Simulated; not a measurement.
# Fractional charge and spin in the 5d shell of rhenium

Aim: the energy as the spin-up occupation of 5d runs from 3 to 4 and the spin-down one from 0 to 1, against the two flat planes that join the four corners. Added charge counts from the emptiest corner (up 3, down 0).

Method: scalar-relativistic Kohn-Sham, PBE, spin-polarised, spherical densities, finite nucleus. Code: a radial shooting solver on a logarithmic mesh, Libxc functionals.

### 1 What is computed

* element: rhenium (Z = 75)
* configuration: [Xe] 4f14 6s2 5d(up 4, down 1)
* nuclear rms radius: 5.3698 fm

In the logs a row gives level, spin channel, occupation and eigenvalue; Etot, Ekin, Encl (electron-nucleus), Eh (Hartree) and Exc are energies, all in hartree; err is the last residual, it the number of iterations.

A shell typed twice in an input gives spin up, then spin down.

### 2 5d: up 4, down 1

Input:

```text
Z 75
configuration [Xe] 4f14 6s2 5d4 5d1
relativity scalar-relativistic
functional pbe,pbe
spin polarised
nucleus finite rms 5.3698 fm
c 137.035999084
```

Output:

```text
1s      1   1.0000       -2632.58538984
2s      1   1.0000        -456.46636494
2p      1   3.0000        -398.45092870
3s      1   1.0000        -105.67699257
3p      1   3.0000         -88.56167981
3d      1   5.0000         -69.13218310
4s      1   1.0000         -22.04940665
4p      1   3.0000         -16.43342606
4d      1   5.0000          -9.37977161
4f      1   7.0000          -1.55363214
5s      1   1.0000          -3.14709235
5p      1   3.0000          -1.75030663
6s      1   1.0000          -0.23420009
5d      1   4.0000          -0.22444574
1s      2   1.0000       -2632.58551071
2s      2   1.0000        -456.46117176
2p      2   3.0000        -398.44679078
3s      2   1.0000        -105.67546724
3p      2   3.0000         -88.55991734
3d      2   5.0000         -69.12871875
4s      2   1.0000         -22.04472282
4p      2   3.0000         -16.42910477
4d      2   5.0000          -9.37467083
4f      2   7.0000          -1.54356226
5s      2   1.0000          -3.10222728
5p      2   3.0000          -1.69149246
6s      2   1.0000          -0.19597809
5d      2   1.0000          -0.15855416
Etot -16689.482127509767
Ekin 18435.936299165776
Encl -41307.424620555306
Eh 6512.401139092613
Exc -330.3949452128495
err 8.477070146815294e-09
it 16
```

Highest occupied level: 5d down at -4.314 eV.

Sizes of the orbitals, from the radial functions (bohr):

```tsv
level	occupation	energy (eV)	<r>	outermost maximum (interpolated)	90 % within	nodes
5p up	3	-47.628	1.211	1.06	1.77	3
5p down	3	-46.028	1.205	1.06	1.76	3
4f up	7	-42.276	0.5818	0.417	0.958	0
4f down	7	-42.002	0.5792	0.417	0.952	0
6s up	1	-6.373	3.014	2.53	4.48	5
5d up	4	-6.107	1.904	1.42	3.03	2
6s down	1	-5.333	3.167	2.61	4.75	5
5d down	1	-4.314	1.985	1.42	3.23	2
```

The radial density on a logarithmic grid:

```tsv
r (bohr)	4πr²ρ (e/bohr)
0.000777	5.537
0.00124	11.25
0.00195	21.66
0.00310	39.57
0.00489	64.74
0.00778	91.39
0.0123	102.9
0.0195	93.65
0.0308	99.30
0.0490	135.4
0.0773	120.2
0.123	115.5
0.194	109.8
0.308	66.99
0.491	69.86
0.774	25.90
1.23	12.67
1.94	4.184
3.09	1.377
4.87	0.2274
```

### 3 5d: up 3.5, down 1

Input:

```text
Z 75
configuration [Xe] 4f14 6s2 5d3.5 5d1
relativity scalar-relativistic
functional pbe,pbe
spin polarised
nucleus finite rms 5.3698 fm
c 137.035999084
```

Output:

```text
1s      1   1.0000       -2632.77388261
2s      1   1.0000        -456.65579045
2p      1   3.0000        -398.64038981
3s      1   1.0000        -105.86606389
3p      1   3.0000         -88.75073659
3d      1   5.0000         -69.32128930
4s      1   1.0000         -22.23813254
4p      1   3.0000         -16.62220899
4d      1   5.0000          -9.56859487
4f      1   7.0000          -1.74200840
5s      1   1.0000          -3.33208052
5p      1   3.0000          -1.93152231
6s      1   1.0000          -0.36904638
5d      1   3.5000          -0.38827667
1s      2   1.0000       -2632.77398870
2s      2   1.0000        -456.65121190
2p      2   3.0000        -398.63674009
3s      2   1.0000        -105.86471465
3p      2   3.0000         -88.74917781
3d      2   5.0000         -69.31823124
4s      2   1.0000         -22.23399799
4p      2   3.0000         -16.61839176
4d      2   5.0000          -9.56408419
4f      2   7.0000          -1.73312342
5s      2   1.0000          -3.29257096
5p      2   3.0000          -1.87998745
6s      2   1.0000          -0.33483669
5d      2   1.0000          -0.33008188
Etot -16689.329655993617
Ekin 18435.825816238055
Encl -41293.38907147704
Eh 6498.450790762949
Exc -330.2171915175828
err 8.472985496051957e-09
it 15
```

Energy against step 2 (5d: up 4, down 1): +4.149 eV. Highest occupied level: 5d down at -8.982 eV.

### 4 5d: up 4, down 0.5

Input:

```text
Z 75
configuration [Xe] 4f14 6s2 5d4 5d0.5
relativity scalar-relativistic
functional pbe,pbe
spin polarised
nucleus finite rms 5.3698 fm
c 137.035999084
```

Output:

```text
1s      1   1.0000       -2632.76939404
2s      1   1.0000        -456.65222661
2p      1   3.0000        -398.63663858
3s      1   1.0000        -105.86193121
3p      1   3.0000         -88.74664532
3d      1   5.0000         -69.31748343
4s      1   1.0000         -22.23467762
4p      1   3.0000         -16.61870667
4d      1   5.0000          -9.56524068
4f      1   7.0000          -1.73952338
5s      1   1.0000          -3.33554678
5p      1   3.0000          -1.93729644
6s      1   1.0000          -0.37360014
5d      1   4.0000          -0.39593047
1s      2   1.0000       -2632.76954434
2s      2   1.0000        -456.64583773
2p      2   3.0000        -398.63154660
3s      2   1.0000        -105.86005477
3p      2   3.0000         -88.74447666
3d      2   5.0000         -69.31322096
4s      2   1.0000         -22.22891656
4p      2   3.0000         -16.61338663
4d      2   5.0000          -9.55894806
4f      2   7.0000          -1.72709078
5s      2   1.0000          -3.28012887
5p      2   3.0000          -1.86498594
6s      2   1.0000          -0.32540045
5d      2   0.5000          -0.31426380
Etot -16689.364607261185
Ekin 18435.864930181524
Encl -41293.720760343276
Eh 6498.750816051832
Exc -330.25959315126363
err 1.0111590013136965e-08
it 15
```

E − E(step 2, 5d: up 4, down 1) = +3.198 eV. The top filled level is 5d down, -8.552 eV.

### 5 5d: up 3, down 1

Input:

```text
Z 75
configuration [Xe] 4f14 6s2 5d3 5d1
relativity scalar-relativistic
functional pbe,pbe
spin polarised
nucleus finite rms 5.3698 fm
c 137.035999084
```

Output:

```text
1s      1   1.0000       -2632.98286503
2s      1   1.0000        -456.86580093
2p      1   3.0000        -398.85045308
3s      1   1.0000        -106.07541278
3p      1   3.0000         -88.96007014
3d      1   5.0000         -69.53071415
4s      1   1.0000         -22.44697620
4p      1   3.0000         -16.83111257
4d      1   5.0000          -9.77753216
4f      1   7.0000          -1.95032725
5s      1   1.0000          -3.53590022
5p      1   3.0000          -2.13063416
6s      1   1.0000          -0.51540800
5d      1   3.0000          -0.56783699
1s      2   1.0000       -2632.98295328
2s      2   1.0000        -456.86192301
2p      2   3.0000        -398.84736047
3s      2   1.0000        -106.07426563
3p      2   3.0000         -88.95874517
3d      2   5.0000         -69.52812065
4s      2   1.0000         -22.44346954
4p      2   3.0000         -16.82787185
4d      2   5.0000          -9.77369704
4f      2   7.0000          -1.94279088
5s      2   1.0000          -3.50244765
5p      2   3.0000          -2.08722905
6s      2   1.0000          -0.48627148
5d      2   1.0000          -0.51862909
Etot -16689.091231265356
Ekin 18435.633727869666
Encl -41277.826295979605
Eh 6483.120082286485
Exc -330.01874544190275
err 1.0970738004254139e-08
it 16
```

E − E(step 2, 5d: up 4, down 1) = +10.637 eV. Highest occupied level: 6s down at -13.232 eV.

### 6 5d: up 4, down 0

Input:

```text
Z 75
configuration [Xe] 4f14 6s2 5d4 5d0
relativity scalar-relativistic
functional pbe,pbe
spin polarised
nucleus finite rms 5.3698 fm
c 137.035999084
```

Output:

```text
1s      1   1.0000       -2632.97422675
2s      1   1.0000        -456.85914376
2p      1   3.0000        -398.84339901
3s      1   1.0000        -106.06753799
3p      1   3.0000         -88.95228351
3d      1   5.0000         -69.52353510
4s      1   1.0000         -22.44055255
4p      1   3.0000         -16.82459301
4d      1   5.0000          -9.77133393
4f      1   7.0000          -1.94596804
5s      1   1.0000          -3.54411965
5p      1   3.0000          -2.14356756
6s      1   1.0000          -0.52509474
5d      1   4.0000          -0.58440983
1s      2   1.0000       -2632.97440730
2s      2   1.0000        -456.85142527
2p      2   3.0000        -398.83724512
3s      2   1.0000        -106.06527015
3p      2   3.0000         -88.94966206
3d      2   5.0000         -69.51838457
4s      2   1.0000         -22.43359268
4p      2   3.0000         -16.81815735
4d      2   5.0000          -9.76370085
4f      2   7.0000          -1.93087351
5s      2   1.0000          -3.47679146
5p      2   3.0000          -2.05620773
6s      2   1.0000          -0.46619273
5d      2   0.0000          -0.48549148
Etot -16689.16525268934
Ekin 18435.716825602198
Encl -41278.46548399287
Eh 6483.690520498508
Exc -330.10711479717634
err 1.2678959993495762e-08
it 16
```

Energy against step 2 (5d: up 4, down 1): +8.623 eV. Highest occupied level: 6s down at -12.686 eV.

### 7 5d: up 3.5, down 0.5

Input:

```text
Z 75
configuration [Xe] 4f14 6s2 5d3.5 5d0.5
relativity scalar-relativistic
functional pbe,pbe
spin polarised
nucleus finite rms 5.3698 fm
c 137.035999084
```

Output:

```text
1s      1   1.0000       -2632.97930975
2s      1   1.0000        -456.86323995
2p      1   3.0000        -398.84769347
3s      1   1.0000        -106.07223039
3p      1   3.0000         -88.95693195
3d      1   5.0000         -69.52788253
4s      1   1.0000         -22.44449702
4p      1   3.0000         -16.82858185
4d      1   5.0000          -9.77515979
4f      1   7.0000          -1.94887373
5s      1   1.0000          -3.54075657
5p      1   3.0000          -2.13786164
6s      1   1.0000          -0.52066858
5d      1   3.5000          -0.57681148
1s      2   1.0000       -2632.97944359
2s      2   1.0000        -456.85743471
2p      2   3.0000        -398.84306443
3s      2   1.0000        -106.07051816
3p      2   3.0000         -88.95495366
3d      2   5.0000         -69.52400385
4s      2   1.0000         -22.43925412
4p      2   3.0000         -16.82373549
4d      2   5.0000          -9.76941923
4f      2   7.0000          -1.93756255
5s      2   1.0000          -3.49044219
5p      2   3.0000          -2.07256272
6s      2   1.0000          -0.47671078
5d      2   0.5000          -0.50277452
Etot -16689.12202533613
Ekin 18435.668291377217
Encl -41278.08900976299
Eh 6483.354188441284
Exc -330.0554953916444
err 1.1832257712617375e-08
it 16
```

Energy against step 2 (5d: up 4, down 1): +9.799 eV. 6s down is the highest filled level (-12.972 eV).

### 8 5d: up 3, down 0.5

Input:

```text
Z 75
configuration [Xe] 4f14 6s2 5d3 5d0.5
relativity scalar-relativistic
functional pbe,pbe
spin polarised
nucleus finite rms 5.3698 fm
c 137.035999084
```

Output:

```text
1s      1   1.0000       -2633.20689771
2s      1   1.0000        -457.09199070
2p      1   3.0000        -399.07650789
3s      1   1.0000        -106.29991472
3p      1   3.0000         -89.18460293
3d      1   5.0000         -69.75571144
4s      1   1.0000         -22.67150359
4p      1   3.0000         -17.05564412
4d      1   5.0000         -10.00225246
4f      1   7.0000          -2.17519872
5s      1   1.0000          -3.76167099
5p      1   3.0000          -2.35320431
6s      1   1.0000          -0.67753432
5d      1   3.0000          -0.77086454
1s      2   1.0000       -2633.20701276
2s      2   1.0000        -457.08686889
2p      2   3.0000        -399.07242190
3s      2   1.0000        -106.29839750
3p      2   3.0000         -89.18285054
3d      2   5.0000         -69.75228447
4s      2   1.0000         -22.66687078
4p      2   3.0000         -17.05135646
4d      2   5.0000          -9.99716446
4f      2   7.0000          -2.16520032
5s      2   1.0000          -3.71727331
5p      2   3.0000          -2.29590007
6s      2   1.0000          -0.63881143
5d      2   0.5000          -0.70579312
Etot -16688.785655598276
Ekin 18435.381591722886
Encl -41261.14077880386
Eh 6466.8071217572
Exc -329.8335902744977
err 7.98631989398271e-09
it 16
```

E − E(step 2, 5d: up 4, down 1) = +18.952 eV. 6s down is the highest filled level (-17.383 eV).

### 9 5d: up 3.5, down 0

Input:

```text
Z 75
configuration [Xe] 4f14 6s2 5d3.5 5d0
relativity scalar-relativistic
functional pbe,pbe
spin polarised
nucleus finite rms 5.3698 fm
c 137.035999084
```

Output:

```text
1s      1   1.0000       -2633.20274992
2s      1   1.0000        -457.08890153
2p      1   3.0000        -399.07320870
3s      1   1.0000        -106.29617438
3p      1   3.0000         -89.18090949
3d      1   5.0000         -69.75234104
4s      1   1.0000         -22.66853945
4p      1   3.0000         -17.05263168
4d      1   5.0000          -9.99941419
4f      1   7.0000          -2.17333184
5s      1   1.0000          -3.76644555
5p      1   3.0000          -2.36038298
6s      1   1.0000          -0.68267808
5d      1   3.5000          -0.77981031
1s      2   1.0000       -2633.20291279
2s      2   1.0000        -457.08174378
2p      2   3.0000        -399.06749910
3s      2   1.0000        -106.29406144
3p      2   3.0000         -89.17846800
3d      2   5.0000         -69.74755732
4s      2   1.0000         -22.66207427
4p      2   3.0000         -17.04664601
4d      2   5.0000          -9.99230216
4f      2   7.0000          -2.15930980
5s      2   1.0000          -3.70402637
5p      2   3.0000          -2.27984082
6s      2   1.0000          -0.62820956
5d      2   0.0000          -0.68845762
Etot -16688.82474593816
Ekin 18435.425565951497
Encl -41261.448033946705
Eh 6467.077359794748
Exc -329.87963773770105
err 8.942645704710763e-09
it 16
```

Energy against step 2 (5d: up 4, down 1): +17.888 eV. 6s down is the highest filled level (-17.094 eV).

### 10 5d: up 3, down 0

Input:

```text
Z 75
configuration [Xe] 4f14 6s2 5d3 5d0
relativity scalar-relativistic
functional pbe,pbe
spin polarised
nucleus finite rms 5.3698 fm
c 137.035999084
```

Output:

```text
1s      1   1.0000       -2633.44695380
2s      1   1.0000        -457.33437877
2p      1   3.0000        -399.31876392
3s      1   1.0000        -106.54014047
3p      1   3.0000         -89.42486441
3d      1   5.0000         -69.99652460
4s      1   1.0000         -22.91162435
4p      1   3.0000         -17.29576505
4d      1   5.0000         -10.24256923
4f      1   7.0000          -2.41555048
5s      1   1.0000          -4.00223531
5p      1   3.0000          -2.58976664
6s      1   1.0000          -0.84887971
5d      1   3.0000          -0.98658591
1s      2   1.0000       -2633.44709713
2s      2   1.0000        -457.32788993
2p      2   3.0000        -399.31358550
3s      2   1.0000        -106.53821625
3p      2   3.0000         -89.42264184
3d      2   5.0000         -69.99218155
4s      2   1.0000         -22.90575394
4p      2   3.0000         -17.29032215
4d      2   5.0000         -10.23608813
4f      2   7.0000          -2.40280927
5s      2   1.0000          -3.94560517
5p      2   3.0000          -2.51710036
6s      2   1.0000          -0.79977902
5d      2   0.0000          -0.90415459
Etot -16688.383669628704
Ekin 18435.0369744269
Encl -41243.26299234318
Eh 6449.478887249044
Exc -329.63653896146894
err 9.537957745825737e-09
it 16
```

E − E(step 2, 5d: up 4, down 1) = +29.891 eV. 6s down is the highest filled level (-21.763 eV).

### 11 Results

```tsv
down \ up	3	3.5	4
0	0.000	-1.368	0.000
0.5	-1.312	0.169	-1.113
1	0.000	-1.169	0.000
```

What this shows: The table gives the energy in eV minus the planes, whose edge runs along up + down = one added electron. With half an added electron in each spin it lies 0.17 eV above the planes. With half an electron added in spin up alone it lies 1.37 eV below them. The planes are only a guide here: the condition holds for ground states with one frontier orbital, and this shell is degenerate.

Cost: 9 timed runs behind this took 0.28 to 0.29 s of wall time each (median 0.29 s), on one thread (processor not recorded).
